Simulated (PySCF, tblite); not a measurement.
# C₅H₁₀GeSi: geometry, infrared bands and NMR shifts

What infrared bands and NMR shifts should C₅H₁₀GeSi (`C/C=[CH]/[GeH2][C]#C[SiH3]`) show?

Programs: tblite 0.8.0 and PySCF 2.14.0, with density-fitted response routines of our own. Each step states its level of theory. These are calculated values for one molecule in the gas phase, unless marked as measured. Atoms count from 0, in the outputs and in this text.

### 1 Starting geometry

17 atoms, charge 0, multiplicity 1; geometry from: force field or distance geometry start.

Bonds of the start (Å): C0–C1 1.47, C1–C2 1.34, C2–Ge3 1.93, Ge3–C4 1.91, C4–C5 1.20, C5–Si6 1.83, C0–H7 1.10, C0–H8 1.11, C0–H9 1.11, C1–H10 1.08, C2–H11 1.08, Ge3–H12 1.52, Ge3–H13 1.55, Si6–H14 1.48, Si6–H15 1.46, Si6–H16 1.49.

### 2 Optimising the geometry with GFN2-xTB

What the job is given:

```
{"job": {"kind": "relax", "xc": "GFN2-xTB", "basis": "xTB"}, "charge": 0, "multiplicity": 1}
C     -2.852300     1.161400     0.282900
C     -1.731300     0.251200     0.008400
C     -1.765700    -1.068100     0.259700
Ge    -0.162000    -2.040800    -0.184100
C      1.353800    -0.881900    -0.152600
C      2.295200    -0.130200    -0.141600
Si     3.707600     1.028300    -0.104600
H     -3.615100     0.767000     0.966400
H     -2.421200     2.058900     0.771700
H     -3.250500     1.474900    -0.703100
H     -0.825600     0.683700    -0.391700
H     -2.654700    -1.539700     0.661600
H     -0.313100    -2.528200    -1.611000
H      0.078800    -3.162500     0.855700
H      3.436300     2.121400    -1.069600
H      4.902400     0.257700    -0.438600
H      3.810300     1.559100     1.279400
```

Launch:

```console
OMP_NUM_THREADS=1 python probes_run.py task.json out
```

The driver reads the jobs from task.json and runs them one after another.

Output:

```text
step      E/eV     max force
  0    -526.14541    1.673
  1    -526.19899    1.284
  2    -526.23287    0.902
  3    -526.24598    0.980
  4    -526.26507    0.330
  5    -526.27924    0.286
  6    -526.28984    0.391
  7    -526.29933    0.352
  8    -526.30731    0.204
  9    -526.31442    0.223
 10    -526.31915    0.191
 11    -526.32188    0.139
 12    -526.32373    0.117
 13    -526.32539    0.128
 14    -526.32676    0.119
 15    -526.32775    0.084
 16    -526.32857    0.077
 17    -526.32950    0.124
 18    -526.33054    0.131
 19    -526.33145    0.097
 20    -526.33213    0.060
 21    -526.33280    0.068
 22    -526.33371    0.117
 23    -526.33490    0.158
 24    -526.33618    0.145
 25    -526.33722    0.084
 26    -526.33793    0.076
 27    -526.33846    0.066
 28    -526.33886    0.067
 29    -526.33914    0.048
 30    -526.33943    0.056
 31    -526.33978    0.060
 32    -526.34022    0.070
 33    -526.34065    0.061
 34    -526.34100    0.048
 35    -526.34130    0.042
 36    -526.34162    0.050
 37    -526.34198    0.063
 38    -526.34229    0.047
 39    -526.34252    0.040
 40    -526.34272    0.039
 41    -526.34295    0.055
 42    -526.34328    0.075
 43    -526.34369    0.071
 44    -526.34407    0.041
 45    -526.34434    0.041
 46    -526.34458    0.039
 47    -526.34481    0.054
 48    -526.34508    0.053
 49    -526.34538    0.056
 50    -526.34571    0.048
 51    -526.34603    0.040
 52    -526.34634    0.039
 53    -526.34659    0.034
 54    -526.34680    0.036
 55    -526.34702    0.039
 56    -526.34734    0.053
 57    -526.34778    0.081
 58    -526.34827    0.079
 59    -526.34893    0.069
 60    -526.34969    0.068
 61    -526.35039    0.082
 62    -526.35125    0.079
 63    -526.35206    0.072
 64    -526.35277    0.062
 65    -526.35302    0.116
 66    -526.35353    0.061
 67    -526.35381    0.031
 68    -526.35430    0.046
 69    -526.35455    0.044
 70    -526.35483    0.038
 71    -526.35506    0.041
 72    -526.35531    0.040
 73    -526.35553    0.040
 74    -526.35569    0.027
 75    -526.35578    0.023
 76    -526.35588    0.031
 77    -526.35598    0.052
 78    -526.35614    0.052
 79    -526.35635    0.036
 80    -526.35662    0.038
 81    -526.35678    0.044
 82    -526.35718    0.062
 83    -526.35756    0.054
 84    -526.35793    0.044
 85    -526.35823    0.056
 86    -526.35849    0.059
 87    -526.35884    0.050
 88    -526.35931    0.039
 89    -526.35964    0.038
 90    -526.35992    0.031
 91    -526.36012    0.037
 92    -526.36031    0.031
 93    -526.36049    0.027
 94    -526.36063    0.017
 95    -526.36070    0.018
 96    -526.36074    0.016
 97    -526.36077    0.014
 98    -526.36084    0.015
 99    -526.36088    0.014
100    -526.36090    0.010
```

Relaxation path: (not every step is listed)

| step | energy from step 0 (eV) | largest force (eV/Å) |
| --- | --- | --- |
| 0 | 0.0000 | 1.6729 |
| 1 | -0.0536 | 1.2842 |
| 2 | -0.0875 | 0.9025 |
| 3 | -0.1006 | 0.9798 |
| 4 | -0.1197 | 0.3297 |
| 5 | -0.1338 | 0.2864 |
| 6 | -0.1444 | 0.3910 |
| 7 | -0.1539 | 0.3523 |
| 8 | -0.1619 | 0.2042 |
| 16 | -0.1832 | 0.0768 |
| 24 | -0.1908 | 0.1450 |
| 32 | -0.1948 | 0.0698 |
| 40 | -0.1973 | 0.0385 |
| 48 | -0.1997 | 0.0529 |
| 56 | -0.2019 | 0.0530 |
| 64 | -0.2074 | 0.0620 |
| 72 | -0.2099 | 0.0402 |
| 80 | -0.2112 | 0.0377 |
| 88 | -0.2139 | 0.0394 |
| 95 | -0.2153 | 0.0180 |
| 96 | -0.2153 | 0.0157 |
| 97 | -0.2154 | 0.0139 |
| 98 | -0.2154 | 0.0151 |
| 99 | -0.2155 | 0.0145 |
| 100 | -0.2155 | 0.0103 |

Distances of close pairs at the start and the end, largest changes first:

| bond | before (Å) | after (Å) | change (Å) |
| --- | --- | --- | --- |
| Ge3–H13 | 1.548 | 1.505 | -0.044 |
| C5–Si6 | 1.827 | 1.850 | +0.023 |
| C0–C1 | 1.470 | 1.491 | +0.021 |
| Si6–H16 | 1.486 | 1.466 | -0.020 |
| C0–H8 | 1.109 | 1.090 | -0.019 |
| C0–H9 | 1.109 | 1.090 | -0.019 |
| C1–C2 | 1.343 | 1.326 | -0.017 |
| Si6–H14 | 1.483 | 1.466 | -0.017 |

The final coordinates are the input of the step that follows.

### 3 Harmonic vibrations with GFN2-xTB

What the job is given:

```
{"job": {"kind": "ir", "xc": "GFN2-xTB", "basis": "xTB"}, "charge": 0, "multiplicity": 1}
C     -2.982882     1.180014     0.309558
C     -1.757736     0.342597     0.164711
C     -1.743086    -0.982304     0.110129
Ge    -0.122375    -2.034298    -0.090926
C      1.394467    -0.892643    -0.137672
C      2.345480    -0.142712    -0.170118
Si     3.806912     0.990768    -0.214873
H     -3.878043     0.563709     0.356477
H     -2.920107     1.781811     1.216067
H     -3.069144     1.865386    -0.533559
H     -0.823685     0.889982     0.102591
H     -2.680371    -1.522495     0.174567
H     -0.135288    -2.840560    -1.362335
H      0.054359    -3.009962     1.040953
H      3.542059     2.042563    -1.201106
H      4.986228     0.210722    -0.596480
H      3.976213     1.569451     1.121029
```

Output:

```text
mode    cm-1     km/mol
  1       9.6      0.01
  2      35.3      0.05
  3      61.5      0.01
  4     112.1      1.76
  5     131.5      2.25
  6     164.7      0.01
  7     168.0      0.92
  8     221.2      3.40
  9     250.5      0.32
 10     301.8      9.40
 11     333.0     14.98
 12     350.3      8.31
 13     438.6     87.27
 14     534.3     74.17
 15     536.9     92.04
 16     609.3     10.54
 17     647.8    145.85
 18     701.9      8.04
 19     707.0    445.60
 20     775.6    128.08
 21     784.7    167.92
 22     786.2    168.97
 23     809.1    507.12
 24     845.1    184.51
 25     977.8     16.43
 26    1003.6     16.80
 27    1034.5      1.31
 28    1092.8     18.20
 29    1215.5      4.56
 30    1297.7      3.22
 31    1397.8      4.16
 32    1474.6      4.87
 33    1479.9     11.68
 34    1676.7     53.69
 35    1942.0    359.99
 36    1984.0    483.69
 37    2225.3     17.66
 38    2240.1    417.22
 39    2245.9    361.21
 40    2258.9    183.85
 41    2997.4     22.66
 42    3011.1     24.53
 43    3015.4     38.46
 44    3024.0     10.46
 45    3039.0     75.47
```

The strongest bands and the atoms that carry them (share of the mass-weighted mode):

| cm⁻¹ | km/mol | atoms |
| --- | --- | --- |
| 707 | 445.6 | C2 30 %, H12 22 %, H13 21 % |
| 809 | 507.1 | Si6 28 %, C4 24 %, C5 20 % |
| 845 | 184.5 | H12 47 %, H13 47 % |
| 1942 | 360.0 | H12 55 %, H13 44 % |
| 1984 | 483.7 | H13 55 %, H12 43 % |
| 2240 | 417.2 | H14 67 %, H16 28 % |
| 2246 | 361.2 | H16 54 %, H15 24 %, H14 17 % |
| 2259 | 183.8 | H15 72 %, H16 14 %, H14 12 % |

### 4 Shielding tensors: PBE0/pcSseg-1

Settings changed since step 3:

```diff
@@ -1,2 +1,2 @@
-{"job": {"kind": "ir", "xc": "GFN2-xTB", "basis": "xTB"}, "charge": 0, "multiplicity": 1}
+{"job": {"kind": "nmr", "xc": "PBE0", "basis": "pcSseg-1"}, "charge": 0, "multiplicity": 1}
 C     -2.982882     1.180014     0.309558
```

Method: GIAO PBE0/pcSseg-1 NMR shielding, non-relativistic, gas phase.

Output:

```text
coarse grid: 64448 points
cycle   1  E = -2561.9802373754  dE = -1.382e-01  |g| = 9.660e-01  |ddm| = 4.058e+00
cycle   2  E = -2561.9449501384  dE =  3.529e-02  |g| = 1.010e+00  |ddm| = 1.350e+00
cycle   3  E = -2562.0751196163  dE = -1.302e-01  |g| = 9.229e-02  |ddm| = 8.184e-01
cycle   4  E = -2562.0754413180  dE = -3.217e-04  |g| = 7.382e-02  |ddm| = 1.207e-01
cycle   5  E = -2562.0768361044  dE = -1.395e-03  |g| = 1.104e-02  |ddm| = 5.498e-02
cycle   6  E = -2562.0768622883  dE = -2.618e-05  |g| = 4.403e-03  |ddm| = 1.167e-02
cycle   7  E = -2562.0768665764  dE = -4.288e-06  |g| = 1.352e-03  |ddm| = 4.047e-03
final grid: 134728 points
cycle   8  E = -2562.0769068453  dE =  1.000e-06  |g| = 2.418e-03  |ddm| = 3.497e-03
cycle   9  E = -2562.0769028962  dE =  3.949e-06  |g| = 4.612e-03  |ddm| = 5.187e-03
cycle  10  E = -2562.0769083111  dE = -5.415e-06  |g| = 4.326e-04  |ddm| = 3.405e-03
cycle  11  E = -2562.0769083571  dE = -4.593e-08  |g| = 6.860e-05  |ddm| = 3.360e-04
cycle  12  E = -2562.0769083583  dE = -1.277e-09  |g| = 1.083e-05  |ddm| = 6.544e-05
cycle  13  E = -2562.0769083584  dE = -2.956e-11  |g| = 1.379e-06  |ddm| = 1.017e-05
converged SCF energy = -2562.0769083584

GIAO shielding tensors (ppm)
atom      isotropic    diamagn.    paramagn.     s11        s22        s33       span
  0 C      160.598     247.139     -86.541    146.735    149.049    186.009     39.274
  1 C       30.612     258.443    -227.831    -96.672     29.150    159.358    256.030
  2 C       61.200     260.938    -199.738    -41.216     70.682    154.134    195.351
  3 Ge    1532.604    2753.871   -1221.267   1440.481   1530.363   1626.968    186.488
  4 C       70.040     274.564    -204.524    -28.257    -27.712    266.088    294.345
  5 C       73.491     263.390    -189.898    -25.215    -19.434    265.123    290.337
  6 Si     449.259     882.202    -432.943    442.982    443.428    461.368     18.386
  7 H       29.784      28.536       1.248     26.171     29.201     33.980      7.809
  8 H       29.593      28.652       0.941     25.898     27.628     35.253      9.355
  9 H       29.598      28.651       0.947     25.893     27.645     35.257      9.364
 10 H       24.922      37.716     -12.794     21.654     22.735     30.376      8.722
 11 H       25.928      32.646      -6.718     24.092     25.105     28.586      4.494
 12 H       27.211      28.325      -1.114     20.547     22.271     38.813     18.266
 13 H       27.229      28.291      -1.062     20.534     22.291     38.863     18.329
 14 H       27.454      29.869      -2.415     23.899     26.108     32.354      8.455
 15 H       27.468      27.887      -0.419     23.866     25.866     32.673      8.807
 16 H       27.455      29.473      -2.018     23.959     25.990     32.416      8.457
```

It took 89 s on 1 thread of Intel Xeon at 2.50GHz, shared host; peak memory 0.93 GiB.

The references, computed at this level on geometries of the same kind, shield at (ppm): 1H TMS 31.72, 13C TMS 186.9, 29Si TMS 349.2, 73Ge GeMe4 1331. Their shielding less the atom's gives the shift. The references are single molecules in the gas phase. Atoms listed in one row are averaged.

| atoms | environment | σ (ppm) | δ (ppm) |
| --- | --- | --- | --- |
| C1 | alkene CH | 30.6 | 156.3 |
| C2 | alkene CH | 61.2 | 125.7 |
| C4 | alkyne carbon | 70.0 | 116.9 |
| C5 | alkyne carbon | 73.5 | 113.4 |
| C0 | allylic methyl carbon | 160.6 | 26.3 |
| H10 | hydrogen on an alkene CH | 24.92 | 6.80 |
| H11 | hydrogen on an alkene CH | 25.93 | 5.79 |
| H12, H13 | hydrogen on a germanium bonded to 2 C | 27.22 | 4.50 |
| H14, H15, H16 | hydrogen on a silicon bonded to C | 27.46 | 4.26 |
| H7, H8, H9 | hydrogen on an allylic methyl carbon | 29.66 | 2.06 |
| Ge3 | germanium bonded to 2 C, 2 H | 1533 | -202 |
| Si6 | silicon bonded to C, 3 H | 449.3 | -100.1 |

Charges from the same density, by scheme (e):

| atoms | Mulliken | IAO | Hirshfeld | ESP fit |
| --- | --- | --- | --- | --- |
| C0 | -0.21 | -0.42 | -0.11 | -0.47 |
| C1 | -0.19 | -0.10 | -0.03 | 0.17 |
| C2 | -0.44 | -0.42 | -0.15 | -0.52 |
| Ge3 | 0.65 | 0.67 | 0.35 | 0.45 |
| C4 | -0.23 | -0.28 | -0.14 | -0.24 |
| C5 | -0.43 | -0.32 | -0.15 | -0.17 |
| Si6 | 0.53 | 0.63 | 0.34 | 0.42 |

Mayer bond orders: C0–C1 1.06, C1–C2 1.85, C2–Ge3 0.91, Ge3–C4 0.80, C4–C5 2.66, C5–Si6 0.96.

### 5 Summary of results

| quantity | value |
| --- | --- |
| strongest single infrared mode (GFN2-xTB) | 809 cm⁻¹, 507 km/mol |
| zero-point energy (GFN2-xTB) | 72.8 kcal/mol |
| 13C shifts against TMS (PBE0/pcSseg-1) | 156.3, 125.7, 116.9, 113.4, 26.3 ppm |
| 1H shifts against TMS (PBE0/pcSseg-1, means over atoms taken as alike) | 6.80, 5.79, 4.50, 4.26, 2.06 ppm |
| 73Ge shifts against GeMe4 (PBE0/pcSseg-1) | -202 ppm |
| 29Si shifts against TMS (PBE0/pcSseg-1) | -100.1 ppm |

In words: Relaxing lowered the energy by 0.215 eV in 100 steps; the close pair that moved most is Ge3–H13, from 1.548 to 1.505 Å. No mode is imaginary among the 45: a minimum at this level. The strongest single mode, at 809 cm⁻¹, has its largest shares on Si6, C4 and C5 (the list is cut at 3 atoms). GFN2-xTB is a fitted tight-binding method: band positions and strengths are rough. Its intensities can rank the bands wrongly. Spin-orbit coupling is left out, which matters for shieldings and couplings at and beside the heavy atoms.
